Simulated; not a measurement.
# RPA@PBE/def2-TZVPP run of GeF2 (SMILES [F][Ge][F])

Aim: the electronic atomisation energy of GeF2 at RPA@PBE/def2-TZVPP, from 3 runs. 

Program for the calculation: unnamed code.

**1. The structure to begin with**

GeF2: 3 atoms, total charge 0, spin state singlet. As SMILES, `[F][Ge][F]`. Geometry: relaxed at PBE0-D4/def2-TZVP.

Bond lengths: F1–Ge2 1.745 Å, Ge2–F3 1.745 Å. Angles: F1–Ge2–F3 97.2°.

**2. The energy at RPA@PBE/def2-TZVPP**

Input file molecule.yaml:

```yaml
crystal:
  periodic: [false, false, false]
  atoms:
    - {symbol: F, position_ang: [-0.675900, -1.101800, -0.497500]}
    - {symbol: Ge, position_ang: [0.637500, -0.295200, 0.320200]}
    - {symbol: F, position_ang: [0.027600, 1.332100, 0.164100]}
basis:
  gaussian: {orbitals: def2-TZVPP}
hamiltonian: {xc: {name: PBE}}
correlation: {method: rpa, frozen_orbitals: {F: 1, Ge: 9}}
accuracy: high
```

Launch:

```
dft run molecule.yaml --threads 1 --pin off --max-ram 3480MiB --events-out events.jsonl --progress --plain --runs-dir runs
```

The program printed:

```text
Warning: RAYON_NUM_THREADS=1 ignored (pool sized by the plan → 1); use --threads N
Functional definition: PBE
  name "PBE"
  parameter kappa = 0.804
  parameter beta = 0.06672455060314922
  exchange = pbe_x(kappa = kappa, mu = beta*pi^2/3)
  correlation = pbe_c(beta = beta)
1632 factors; integrals over basis functions are off by at most 5.2e-9 eV
mean field evaluation 1: about -61938.3037 eV, gradient 5.9e1 eV
mean field evaluation 2: about -61938.2987 eV, gradient 5.9e1 eV
mean field evaluation 4: about -61942.8726 eV, gradient 8.6e0 eV
mean field evaluation 8: about -61943.0572 eV, gradient 2.9e-1 eV
mean field evaluation 16: about -61943.0567 eV, gradient 1.2e-5 eV
mean field -61943.05674852 eV, -2276.3653489961 hartree, gradient 3.5e-8 eV, S^2 0.000000; 0 other end points of the search recorded, 0 dependent functions left out
11 core orbitals not correlated: weight in the atoms' cores, before any rotation towards them, 1.000 or more for the frozen orbitals, at most 0.000 for the correlated occupied ones
reference -61888.40173035 eV, -2274.3568141251 hartree; 14, 14 occupied and 85, 85 virtual orbitals, 1632 factors
Total energy: -61917.85625867 eV, -2275.4392480759 hartree
```

Wall time 7.5 s (1 thread of Intel Xeon 6975P-C (Granite Rapids), shared host); peak memory 0.33 GiB.

**3. The F atom**

Input file molecule.yaml:

```yaml
crystal:
  periodic: [false, false, false]
  atoms:
    - {symbol: F, position_ang: [0.000000, 0.000000, 0.000000]}
basis:
  gaussian:
    orbitals: def2-TZVPP
magnetization:
  spin_polarized: true
  initial_magnetization: 1
hamiltonian:
  xc: {name: PBE}
correlation:
  method: rpa
  frozen_orbitals: {F: 1}
accuracy: high
```

Run the same way, it converges to -99.73620 Eh (log not shown).

**4. The Ge atom at the same level**

Input file run.yaml:

```yaml
basis:
  gaussian: {orbitals: def2-TZVPP}
crystal:
  periodic: [false, false, false]
  atoms:
    - symbol: Ge
      position_ang: [0.000000, 0.000000, 0.000000]
magnetization: {spin_polarized: true, initial_magnetization: 2}
hamiltonian: {xc: {name: PBE}}
correlation: {method: rpa, frozen_orbitals: {Ge: 9}}
accuracy: high
```

Run the same way, it converges to -2075.60322 Eh (log not shown).

**5. Outcome**

At RPA@PBE/def2-TZVPP, 11 core orbitals frozen:

```
                                  quantity           value
                    molecule: total energy  -2275.43925 Eh
molecule: RPA correlation energy (valence)     -1082.4 mEh
                      F atom: total energy    -99.73620 Eh
  F atom: RPA correlation energy (valence)      -331.6 mEh
 F atom: ⟨S²⟩ of the reference determinant           0.751
                     Ge atom: total energy  -2075.60322 Eh
 Ge atom: RPA correlation energy (valence)      -300.3 mEh
Ge atom: ⟨S²⟩ of the reference determinant           2.002
             electronic atomisation energy        9.895 eV
```

**Reading.** Taking the molecule apart into free atoms costs 9.89 eV (228 kcal/mol), before zero-point energy and without spin-orbit coupling.
